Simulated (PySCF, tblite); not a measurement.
# CH₂Br₂: changes of charge

What do calculations give for the changes of charge of CH₂Br₂ (`BrCBr`)?

Programs: tblite 0.8.0 and PySCF 2.14.0, with routines of our own; each step states its level. All values are computed. Atoms count from 0.

## (1) The starting structure

5 atoms, charge 0, multiplicity 1; geometry from: start built from the parent or by distance geometry.

## (2) Relaxing the molecule with GFN2-xTB

The job: settings as JSON, then the geometry in Å.

```
{"job": {"kind": "relax", "xc": "GFN2-xTB", "basis": "xTB"}, "charge": 0, "multiplicity": 1}
Br    -1.554000     0.931200    -0.017900
C     -0.009900    -0.163500    -0.035500
Br     1.615600     0.898900    -0.017900
H     -0.008700    -0.773300     0.895700
H     -0.025800    -0.887700    -0.858700
```

Started as:

```
> OMP_NUM_THREADS=1 python redox_run.py task.json out
```

The driver reads the jobs from task.json and runs them one after another.

Output:

```text
step      E/eV     max force
  0    -307.68490    1.424
  1    -307.71413    0.460
  2    -307.72450    0.409
  3    -307.73199    0.335
  4    -307.73727    0.250
  5    -307.73915    0.165
  6    -307.74058    0.113
  7    -307.74122    0.093
  8    -307.74152    0.059
  9    -307.74171    0.052
 10    -307.74187    0.051
 11    -307.74197    0.032
 12    -307.74200    0.015
 13    -307.74201    0.014
 14    -307.74202    0.016
 15    -307.74203    0.013
 16    -307.74203    0.006
```

Along the way:

| step | energy from step 0 (eV) | largest force (eV/Å) |
| --- | --- | --- |
| 0 | 0.0000 | 1.4242 |
| 1 | -0.0292 | 0.4599 |
| 2 | -0.0396 | 0.4090 |
| 3 | -0.0471 | 0.3351 |
| 4 | -0.0524 | 0.2496 |
| 5 | -0.0542 | 0.1645 |
| 6 | -0.0557 | 0.1130 |
| 7 | -0.0563 | 0.0931 |
| 8 | -0.0566 | 0.0592 |
| 9 | -0.0568 | 0.0524 |
| 10 | -0.0570 | 0.0510 |
| 11 | -0.0571 | 0.0317 |
| 12 | -0.0571 | 0.0147 |
| 13 | -0.0571 | 0.0143 |
| 14 | -0.0571 | 0.0162 |
| 15 | -0.0571 | 0.0128 |
| 16 | -0.0571 | 0.0058 |

Close pairs (by a distance rule), those that changed most:

| bond | before (Å) | after (Å) | change (Å) |
| --- | --- | --- | --- |
| Br0–C1 | 1.893 | 1.939 | +0.046 |
| C1–H3 | 1.113 | 1.088 | -0.025 |
| C1–H4 | 1.097 | 1.088 | -0.009 |
| C1–Br2 | 1.942 | 1.939 | -0.003 |

The final coordinates are the input of the step that follows.

## (3) Infrared spectrum with GFN2-xTB

The job: settings as JSON, then the geometry in Å.

```
{"job": {"kind": "ir", "xc": "GFN2-xTB", "basis": "xTB"}, "charge": 0, "multiplicity": 1}
Br    -1.591707     0.919794    -0.034347
C      0.000208    -0.186866    -0.000409
Br     1.628909     0.865000    -0.040820
H     -0.007829    -0.765153     0.921030
H     -0.012337    -0.827071    -0.879825
```

Output:

```text
mode    cm-1     km/mol
  1     151.3      6.11
  2     549.1     36.23
  3     551.7      6.53
  4     806.5      0.01
  5    1105.6      0.01
  6    1176.7    249.92
  7    1375.2      0.71
  8    2994.6      0.77
  9    3007.5      1.90
ZPE 70.090  H(298)-E 83.019  G(298)-E -5.032 kJ/mol  S 295.32 J/(mol K)
```

The strongest bands and the atoms that carry them (share of the mass-weighted mode):

| cm⁻¹ | km/mol | atoms |
| --- | --- | --- |
| 151 | 6.1 | Br2 47 %, Br0 47 % |
| 549 | 36.2 | C1 81 % |
| 552 | 6.5 | C1 76 % |
| 1177 | 249.9 | H3 45 %, H4 45 % |
| 1375 | 0.7 | H3 47 %, H4 47 % |
| 2995 | 0.8 | H3 50 %, H4 46 % |
| 3008 | 1.9 | H4 47 %, H3 43 % |

## (4) Geometry optimisation at PBE0-D3(BJ)/ma-def2-SVP

The job: settings as JSON, then the geometry in Å.

```
{"job": {"xc": "PBE0", "basis": "ma-def2-SVP", "d3": "d3bj", "grid": 1, "kind": "geom"}, "charge": 0, "multiplicity": 1}
Br    -1.591707     0.919794    -0.034347
C      0.000208    -0.186866    -0.000409
Br     1.628909     0.865000    -0.040820
H     -0.007829    -0.765153     0.921030
H     -0.012337    -0.827071    -0.879825
```

Output:

```text
step   0  E = -5186.32549264  max force = 0.012574
step   1  E = -5186.32240966  max force = 0.034654
step   2  E = -5186.32479232  max force = 0.017023
step   3  E = -5186.32579931  max force = 0.002271
step   4  E = -5186.32582407  max force = 0.000336
step   5  E = -5186.32582476  max force = 0.000080
optimisation converged
```

Run time: 21 s. Hardware: 1 thread of Arm Neoverse V2, shared host.

The steps of the relaxation: (the energy doesn't fall at every step)

| step | energy from step 0 (eV) | largest force component (eV/Å) |
| --- | --- | --- |
| 0 | 0.0000 | 0.6466 |
| 1 | 0.0839 | 1.7820 |
| 2 | 0.0191 | 0.8754 |
| 3 | -0.0083 | 0.1168 |
| 4 | -0.0090 | 0.0173 |
| 5 | -0.0090 | 0.0041 |

Close pairs (by a distance rule), those that changed most:

| bond | before (Å) | after (Å) | change (Å) |
| --- | --- | --- | --- |
| C1–Br2 | 1.939 | 1.924 | -0.016 |
| Br0–C1 | 1.939 | 1.923 | -0.016 |
| C1–H4 | 1.088 | 1.094 | +0.006 |
| C1–H3 | 1.088 | 1.094 | +0.006 |

The final coordinates are the input of the step that follows.

| at the end point | value |
| --- | --- |
| point group (found at 0.08 Å tolerance) | C2v |
| rotational constants (GHz, main isotopes) | 26.784, 1.224, 1.179 |
| dipole moment (D) | 1.57 |

## (5) Harmonic vibrations (CH2Br2): PBE0-D3(BJ)/ma-def2-SVP

The job: settings as JSON, then the geometry in Å.

```
{"job": {"xc": "PBE0", "basis": "ma-def2-SVP", "d3": "d3bj", "grid": 2, "kind": "hessian"}, "charge": 0, "multiplicity": 1}
Br     1.835292     0.122206    -0.025353
C     -0.087923     0.146401    -0.011028
Br    -0.895669    -1.598162     0.052140
H     -0.409323     0.696714     0.878190
H     -0.423507     0.637766    -0.929067
```

Output:

```text
coarse grid: 24792 points
cycle   1  E = -5186.3093677517  dE = -1.964e+00  |g| = 2.538e-01  |ddm| = 2.307e+00
cycle   2  E = -5186.2895527525  dE =  1.981e-02  |g| = 3.651e-01  |ddm| = 5.957e-01
cycle   3  E = -5186.3254170145  dE = -3.586e-02  |g| = 5.158e-02  |ddm| = 3.794e-01
cycle   4  E = -5186.3258182786  dE = -4.013e-04  |g| = 6.912e-03  |ddm| = 4.023e-02
cycle   5  E = -5186.3258242228  dE = -5.944e-06  |g| = 1.582e-03  |ddm| = 9.221e-03
final grid: 48104 points
cycle   6  E = -5186.3257923656  dE = -2.376e-07  |g| = 1.455e-03  |ddm| = 3.919e-03
cycle   7  E = -5186.3257924138  dE = -4.824e-08  |g| = 1.341e-03  |ddm| = 2.662e-03
cycle   8  E = -5186.3257926561  dE = -2.423e-07  |g| = 2.091e-04  |ddm| = 1.204e-03
cycle   9  E = -5186.3257926675  dE = -1.143e-08  |g| = 2.284e-05  |ddm| = 2.234e-04
cycle  10  E = -5186.3257926676  dE = -1.219e-10  |g| = 2.771e-06  |ddm| = 3.496e-05
cycle  11  E = -5186.3257926676  dE = -1.182e-11  |g| = 1.049e-06  |ddm| = 7.033e-06
converged SCF energy = -5186.3257926676

mode    cm-1
  1     175.4
  2     597.4
  3     668.8
  4     814.7
  5    1116.1
  6    1216.0
  7    1414.7
  8    3151.8
  9    3251.9
ZPE 74.208  H(298)-E 86.771  G(298)-E -0.529 kJ/mol  S 292.81 J/(mol K)
```

Wall time 66 s (1 thread of Arm Neoverse V2, shared host); peak memory 1.1 GiB.

Zero-point energy 74.21 kJ/mol (xTB gave 70.09).

## (6) Single point (CH2Br2): wB97X-D3(BJ)/ma-def2-TZVP

Geometry: PBE0-D3(BJ)/ma-def2-SVP.

The job: settings as JSON, then the geometry in Å.

```
{"job": {"kind": "sp", "xc": "wB97X", "basis": "ma-def2-TZVP", "d3": "d3bj", "grid": 2}, "charge": 0, "multiplicity": 1}
Br     1.835292     0.122206    -0.025353
C     -0.087923     0.146401    -0.011028
Br    -0.895669    -1.598162     0.052140
H     -0.409323     0.696714     0.878190
H     -0.423507     0.637766    -0.929067
```

Output:

```text
coarse grid: 24792 points
cycle   1  E = -5187.4168480287  dE = -1.883e+00  |g| = 5.395e-01  |ddm| = 1.816e+00
cycle   2  E = -5187.4202487679  dE = -3.401e-03  |g| = 5.243e-01  |ddm| = 6.489e-01
cycle   3  E = -5187.4811701955  dE = -6.092e-02  |g| = 6.921e-02  |ddm| = 3.170e-01
cycle   4  E = -5187.4818199740  dE = -6.498e-04  |g| = 2.293e-02  |ddm| = 4.849e-02
cycle   5  E = -5187.4819668612  dE = -1.469e-04  |g| = 3.699e-03  |ddm| = 2.612e-02
cycle   6  E = -5187.4819783702  dE = -1.151e-05  |g| = 1.231e-03  |ddm| = 1.028e-02
cycle   7  E = -5187.4819792978  dE = -9.275e-07  |g| = 3.222e-04  |ddm| = 3.168e-03
final grid: 48104 points
cycle   8  E = -5187.4819686244  dE = -6.204e-08  |g| = 1.627e-04  |ddm| = 7.056e-04
cycle   9  E = -5187.4819686362  dE = -1.181e-08  |g| = 1.239e-04  |ddm| = 3.458e-04
cycle  10  E = -5187.4819686404  dE = -4.201e-09  |g| = 3.203e-05  |ddm| = 8.937e-05
converged SCF energy = -5187.4819686404
```

Wall time 5.1 s (1 thread of Arm Neoverse V2, shared host).

## (7) Single point (CH₂Br₂+ (doublet)): wB97X-D3(BJ)/ma-def2-TZVP

Geometry: PBE0-D3(BJ)/ma-def2-SVP, that of another charge or spin state.

The job: settings as JSON, then the geometry in Å.

```
{"job": {"kind": "sp", "xc": "wB97X", "basis": "ma-def2-TZVP", "d3": "d3bj", "grid": 2}, "charge": 1, "multiplicity": 2}
Br     1.835292     0.122206    -0.025353
C     -0.087923     0.146401    -0.011028
Br    -0.895669    -1.598162     0.052140
H     -0.409323     0.696714     0.878190
H     -0.423507     0.637766    -0.929067
```

Output:

```text
final grid: 48104 points
cycle   1  E = -5187.0865253257  dE = -3.383e-10  |g| = 1.080e-05  |ddm| = 2.787e-05
converged SCF energy = -5187.0865253257
```

It took 29 s on 1 thread of Arm Neoverse V2, shared host.

## (8) Optimising the geometry with GFN2-xTB

This step treats CH₂Br₂+ (doublet), labelled `BrC[Br+]` (the label fixes atoms and charge, not where charge and spin sit).

The job: settings as JSON, then the geometry in Å.

```
{"job": {"kind": "relax", "xc": "GFN2-xTB", "basis": "xTB"}, "charge": 1, "multiplicity": 2}
Br     1.851500     0.116100    -0.030600
C     -0.098700     0.155100    -0.034000
Br    -0.878200    -1.605800     0.055300
H     -0.411800     0.711300     0.857600
H     -0.426700     0.633900    -0.917700
```

Output:

```text
step      E/eV     max force
  0    -292.62395    1.364
  1    -292.65181    0.215
  2    -292.65349    0.153
  3    -292.65422    0.075
  4    -292.65442    0.039
  5    -292.65449    0.020
  6    -292.65451    0.021
  7    -292.65454    0.025
  8    -292.65456    0.017
  9    -292.65456    0.008
```

Along the way:

| step | energy from step 0 (eV) | largest force (eV/Å) |
| --- | --- | --- |
| 0 | 0.0000 | 1.3641 |
| 1 | -0.0279 | 0.2155 |
| 2 | -0.0295 | 0.1529 |
| 3 | -0.0303 | 0.0748 |
| 4 | -0.0305 | 0.0387 |
| 5 | -0.0305 | 0.0201 |
| 6 | -0.0306 | 0.0215 |
| 7 | -0.0306 | 0.0247 |
| 8 | -0.0306 | 0.0169 |
| 9 | -0.0306 | 0.0075 |

Distances of close pairs at the start and the end, largest changes first:

| bond | before (Å) | after (Å) | change (Å) |
| --- | --- | --- | --- |
| C1–H4 | 1.057 | 1.100 | +0.043 |
| C1–Br2 | 1.928 | 1.940 | +0.012 |
| Br0–C1 | 1.951 | 1.940 | -0.011 |
| C1–H3 | 1.097 | 1.100 | +0.003 |

The next job starts from the end point, and lists it.

## (9) Vibrational analysis with GFN2-xTB

The job: settings as JSON, then the geometry in Å.

```
{"job": {"kind": "ir", "xc": "GFN2-xTB", "basis": "xTB"}, "charge": 1, "multiplicity": 2}
Br     1.855954     0.119633    -0.033025
C     -0.083765     0.145091    -0.018792
Br    -0.887408    -1.618801     0.056220
H     -0.416900     0.717254     0.859385
H     -0.431766     0.647453    -0.933276
```

Output:

```text
mode    cm-1     km/mol
  1     140.9      3.83
  2     489.9      6.81
  3     524.0     50.65
  4     659.0      4.58
  5     992.2      0.00
  6    1102.0     12.26
  7    1231.0     45.05
  8    2851.7     88.24
  9    2859.3     57.18
ZPE 64.897  H(298)-E 78.241  G(298)-E -12.212 kJ/mol  S 303.38 J/(mol K)
```

Which atoms move in the most intense modes:

| cm⁻¹ | km/mol | atoms |
| --- | --- | --- |
| 141 | 3.8 | Br0 45 %, Br2 45 % |
| 490 | 6.8 | C1 75 % |
| 524 | 50.6 | C1 82 % |
| 659 | 4.6 | H3 37 %, H4 37 %, C1 26 % |
| 1102 | 12.3 | H4 46 %, H3 46 % |
| 1231 | 45.0 | H4 48 %, H3 48 % |
| 2852 | 88.2 | H4 51 %, H3 40 % |
| 2859 | 57.2 | H3 53 %, H4 43 % |

## (10) Relaxing the molecule at PBE0-D3(BJ)/ma-def2-SVP

This step treats CH₂Br₂+ (doublet), labelled `BrC[Br+]` (the label fixes atoms and charge, not where charge and spin sit).

The job: settings as JSON, then the geometry in Å.

```
{"job": {"xc": "PBE0", "basis": "ma-def2-SVP", "d3": "d3bj", "grid": 1, "kind": "geom"}, "charge": 1, "multiplicity": 2}
Br     1.855954     0.119633    -0.033025
C     -0.083765     0.145091    -0.018792
Br    -0.887408    -1.618801     0.056220
H     -0.416900     0.717254     0.859385
H     -0.431766     0.647453    -0.933276
```

Output:

```text
step   0  E = -5185.93906742  max force = 0.029165
step   1  E = -5185.94158083  max force = 0.011904
step   2  E = -5185.94230094  max force = 0.003442
step   3  E = -5185.94234991  max force = 0.000871
step   4  E = -5185.94235336  max force = 0.000264
optimisation converged
```

Wall time 31 s (1 thread of Arm Neoverse V2, shared host).

The steps of the relaxation:

| step | energy from step 0 (eV) | largest force component (eV/Å) |
| --- | --- | --- |
| 0 | 0.0000 | 1.4997 |
| 1 | -0.0684 | 0.6121 |
| 2 | -0.0880 | 0.1770 |
| 3 | -0.0893 | 0.0448 |
| 4 | -0.0894 | 0.0136 |

Distances of close pairs at the start and the end, largest changes first:

| bond | before (Å) | after (Å) | change (Å) |
| --- | --- | --- | --- |
| C1–Br2 | 1.940 | 1.880 | -0.060 |
| Br0–C1 | 1.940 | 1.882 | -0.058 |
| C1–H3 | 1.100 | 1.113 | +0.013 |
| C1–H4 | 1.100 | 1.113 | +0.013 |

The end geometry stands in the next job.

| at the end point | value |
| --- | --- |
| point group (found at 0.08 Å tolerance) | C2v |
| rotational constants (GHz, main isotopes) | 31.135, 1.202, 1.166 |
| ⟨S²⟩ | 0.752 |

## (11) Harmonic vibrations (CH2Br2+ (doublet), BrC[Br+]): PBE0-D3(BJ)/ma-def2-SVP

The job: settings as JSON, then the geometry in Å.

```
{"job": {"xc": "PBE0", "basis": "ma-def2-SVP", "d3": "d3bj", "grid": 2, "kind": "hessian"}, "charge": 1, "multiplicity": 2}
Br     1.783789     0.441109    -0.046245
C     -0.062592     0.080441    -0.016266
Br    -0.672159    -1.696647     0.059325
H     -0.498473     0.627715     0.849613
H     -0.512943     0.557110    -0.915921
```

Output:

```text
coarse grid: 24792 points
cycle   1  E = -5185.9005230096  dE = -1.494e+00  |g| = 2.711e-01  |ddm| = 1.745e+00
cycle   2  E = -5185.8718685751  dE =  2.865e-02  |g| = 3.727e-01  |ddm| = 6.837e-01
cycle   3  E = -5185.9405628740  dE = -6.869e-02  |g| = 7.085e-02  |ddm| = 3.828e-01
cycle   4  E = -5185.9421918284  dE = -1.629e-03  |g| = 1.835e-02  |ddm| = 8.250e-02
cycle   5  E = -5185.9423462539  dE = -1.544e-04  |g| = 2.677e-03  |ddm| = 2.058e-02
cycle   6  E = -5185.9423311777  dE =  1.508e-05  |g| = 5.489e-03  |ddm| = 1.387e-02
cycle   7  E = -5185.9423529089  dE = -2.173e-05  |g| = 6.724e-04  |ddm| = 1.044e-02
cycle   8  E = -5185.9423533076  dE = -3.987e-07  |g| = 1.922e-04  |ddm| = 1.550e-03
final grid: 48104 points
cycle   9  E = -5185.9423305688  dE = -2.421e-08  |g| = 2.050e-04  |ddm| = 8.351e-04
cycle  10  E = -5185.9423304210  dE =  1.478e-07  |g| = 5.048e-04  |ddm| = 1.231e-03
cycle  11  E = -5185.9423305977  dE = -1.767e-07  |g| = 8.717e-05  |ddm| = 9.868e-04
cycle  12  E = -5185.9423306032  dE = -5.501e-09  |g| = 2.428e-05  |ddm| = 1.773e-04
cycle  13  E = -5185.9423306038  dE = -5.957e-10  |g| = 2.007e-05  |ddm| = 5.984e-05
cycle  14  E = -5185.9423306041  dE = -2.865e-10  |g| = 3.368e-06  |ddm| = 3.541e-05
cycle  15  E = -5185.9423306041  dE = -2.728e-11  |g| = 1.093e-06  |ddm| = 4.448e-06
converged SCF energy = -5185.9423306041

mode    cm-1
  1     193.9
  2     448.6
  3     574.3
  4     735.1
  5     997.7
  6    1074.0
  7    1220.6
  8    2977.6
  9    2988.7
ZPE 67.053  H(298)-E 80.092  G(298)-E -9.373 kJ/mol  S 300.07 J/(mol K)
```

Wall time 2.1 min (1 thread of Arm Neoverse V2, shared host); peak memory 1.2 GiB.

Zero-point energy 67.05 kJ/mol (xTB gave 64.90).

## (12) Single point (CH2Br2): wB97X-D3(BJ)/ma-def2-TZVP

Geometry: PBE0-D3(BJ)/ma-def2-SVP, that of another charge or spin state.

The job: settings as JSON, then the geometry in Å.

```
{"job": {"kind": "sp", "xc": "wB97X", "basis": "ma-def2-TZVP", "d3": "d3bj", "grid": 2}, "charge": 0, "multiplicity": 1}
Br     1.783789     0.441109    -0.046245
C     -0.062592     0.080441    -0.016266
Br    -0.672159    -1.696647     0.059325
H     -0.498473     0.627715     0.849613
H     -0.512943     0.557110    -0.915921
```

Output:

```text
coarse grid: 24792 points
cycle   1  E = -5187.4192025421  dE = -1.812e+00  |g| = 5.275e-01  |ddm| = 1.842e+00
cycle   2  E = -5187.4245107080  dE = -5.308e-03  |g| = 4.967e-01  |ddm| = 6.111e-01
cycle   3  E = -5187.4773609384  dE = -5.285e-02  |g| = 6.495e-02  |ddm| = 2.972e-01
cycle   4  E = -5187.4779938381  dE = -6.329e-04  |g| = 2.193e-02  |ddm| = 4.690e-02
cycle   5  E = -5187.4781281704  dE = -1.343e-04  |g| = 3.520e-03  |ddm| = 2.523e-02
cycle   6  E = -5187.4781384681  dE = -1.030e-05  |g| = 1.152e-03  |ddm| = 9.898e-03
cycle   7  E = -5187.4781392847  dE = -8.166e-07  |g| = 3.099e-04  |ddm| = 3.030e-03
final grid: 48104 points
cycle   8  E = -5187.4781243371  dE = -6.107e-08  |g| = 1.520e-04  |ddm| = 6.761e-04
cycle   9  E = -5187.4781243491  dE = -1.200e-08  |g| = 1.122e-04  |ddm| = 3.510e-04
cycle  10  E = -5187.4781243527  dE = -3.612e-09  |g| = 3.194e-05  |ddm| = 8.615e-05
converged SCF energy = -5187.4781243527
```

Run time: 5.1 s. Hardware: 1 thread of Arm Neoverse V2, shared host.

## (13) Single point (CH2Br2+ (doublet), BrC[Br+]): wB97X-D3(BJ)/ma-def2-TZVP

Geometry: PBE0-D3(BJ)/ma-def2-SVP.

The job: settings as JSON, then the geometry in Å.

```
{"job": {"kind": "sp", "xc": "wB97X", "basis": "ma-def2-TZVP", "d3": "d3bj", "grid": 2}, "charge": 1, "multiplicity": 2}
Br     1.783789     0.441109    -0.046245
C     -0.062592     0.080441    -0.016266
Br    -0.672159    -1.696647     0.059325
H     -0.498473     0.627715     0.849613
H     -0.512943     0.557110    -0.915921
```

Output:

```text
final grid: 48104 points
cycle   1  E = -5187.0802962505  dE = -1.742e-02  |g| = 1.172e-01  |ddm| = 3.086e-01
cycle   2  E = -5187.0821217988  dE = -1.826e-03  |g| = 8.899e-02  |ddm| = 1.333e-01
cycle   3  E = -5187.0841769609  dE = -2.055e-03  |g| = 9.361e-03  |ddm| = 4.578e-02
cycle   4  E = -5187.0842137734  dE = -3.681e-05  |g| = 4.772e-03  |ddm| = 8.786e-03
cycle   5  E = -5187.0842249887  dE = -1.122e-05  |g| = 8.098e-04  |ddm| = 3.947e-03
cycle   6  E = -5187.0842258312  dE = -8.425e-07  |g| = 2.213e-04  |ddm| = 1.662e-03
cycle   7  E = -5187.0842259275  dE = -9.622e-08  |g| = 1.114e-04  |ddm| = 4.134e-04
cycle   8  E = -5187.0842259634  dE = -3.594e-08  |g| = 5.477e-05  |ddm| = 3.118e-04
cycle   9  E = -5187.0842259820  dE = -1.860e-08  |g| = 4.746e-05  |ddm| = 2.528e-04
cycle  10  E = -5187.0842259903  dE = -8.287e-09  |g| = 4.063e-05  |ddm| = 1.246e-04
converged SCF energy = -5187.0842259903
```

Wall time 9.2 s (1 thread of Arm Neoverse V2, shared host).

## (14) Single point (CH₂Br₂): wB97X-D3(BJ)/ma-def2-TZVP in N,N-dimethylformamide

Geometry: PBE0-D3(BJ)/ma-def2-SVP.

The job: settings as JSON, then the geometry in Å.

```
{"job": {"kind": "sp", "xc": "wB97X", "basis": "ma-def2-TZVP", "d3": "d3bj", "grid": 2, "solvent": "N,N-dimethylformamide"}, "charge": 0, "multiplicity": 1}
Br     1.835292     0.122206    -0.025353
C     -0.087923     0.146401    -0.011028
Br    -0.895669    -1.598162     0.052140
H     -0.409323     0.696714     0.878190
H     -0.423507     0.637766    -0.929067
```

Output:

```text
final grid: 48104 points
cycle   1  E = -5187.4871192671  dE = -6.509e-04  |g| = 1.393e-02  |ddm| = 9.298e-02
cycle   2  E = -5187.4871828258  dE = -6.356e-05  |g| = 9.937e-03  |ddm| = 3.342e-02
cycle   3  E = -5187.4872072202  dE = -2.439e-05  |g| = 2.826e-03  |ddm| = 9.394e-03
cycle   4  E = -5187.4872112188  dE = -3.999e-06  |g| = 5.615e-04  |ddm| = 7.788e-03
cycle   5  E = -5187.4872114454  dE = -2.266e-07  |g| = 8.457e-05  |ddm| = 2.172e-03
cycle   6  E = -5187.4872114511  dE = -5.683e-09  |g| = 2.332e-05  |ddm| = 2.226e-04
converged SCF energy = -5187.4872114511
```

It took 4 s on 1 thread of Arm Neoverse V2, shared host.

## (15) Single point (CH₂Br₂+ (doublet), BrC[Br+]): wB97X-D3(BJ)/ma-def2-TZVP in N,N-dimethylformamide

Geometry: PBE0-D3(BJ)/ma-def2-SVP.

The job: settings as JSON, then the geometry in Å.

```
{"job": {"kind": "sp", "xc": "wB97X", "basis": "ma-def2-TZVP", "d3": "d3bj", "grid": 2, "solvent": "N,N-dimethylformamide"}, "charge": 1, "multiplicity": 2}
Br     1.783789     0.441109    -0.046245
C     -0.062592     0.080441    -0.016266
Br    -0.672159    -1.696647     0.059325
H     -0.498473     0.627715     0.849613
H     -0.512943     0.557110    -0.915921
```

Output:

```text
final grid: 48104 points
cycle   1  E = -5187.1800144165  dE = -9.817e-04  |g| = 1.978e-02  |ddm| = 6.891e-02
cycle   2  E = -5187.1800999145  dE = -8.550e-05  |g| = 1.762e-02  |ddm| = 3.031e-02
cycle   3  E = -5187.1802518827  dE = -1.520e-04  |g| = 2.382e-03  |ddm| = 1.161e-02
cycle   4  E = -5187.1802590729  dE = -7.190e-06  |g| = 9.771e-04  |ddm| = 4.885e-03
cycle   5  E = -5187.1802607298  dE = -1.657e-06  |g| = 4.329e-04  |ddm| = 2.081e-03
cycle   6  E = -5187.1802614641  dE = -7.343e-07  |g| = 3.302e-04  |ddm| = 1.195e-03
cycle   7  E = -5187.1802622812  dE = -8.170e-07  |g| = 3.205e-04  |ddm| = 1.550e-03
cycle   8  E = -5187.1802622047  dE =  7.649e-08  |g| = 3.175e-04  |ddm| = 1.478e-04
cycle   9  E = -5187.1802593319  dE =  2.873e-06  |g| = 2.376e-04  |ddm| = 7.009e-03
cycle  10  E = -5187.1802578939  dE =  1.438e-06  |g| = 7.182e-05  |ddm| = 7.615e-03
cycle  11  E = -5187.1802578095  dE =  8.443e-08  |g| = 2.629e-05  |ddm| = 2.011e-03
cycle  12  E = -5187.1802578061  dE =  3.341e-09  |g| = 1.030e-05  |ddm| = 5.442e-04
converged SCF energy = -5187.1802578061
```

Wall time 11 s (1 thread of Arm Neoverse V2, shared host).

(Continued in part 2 of 3.)
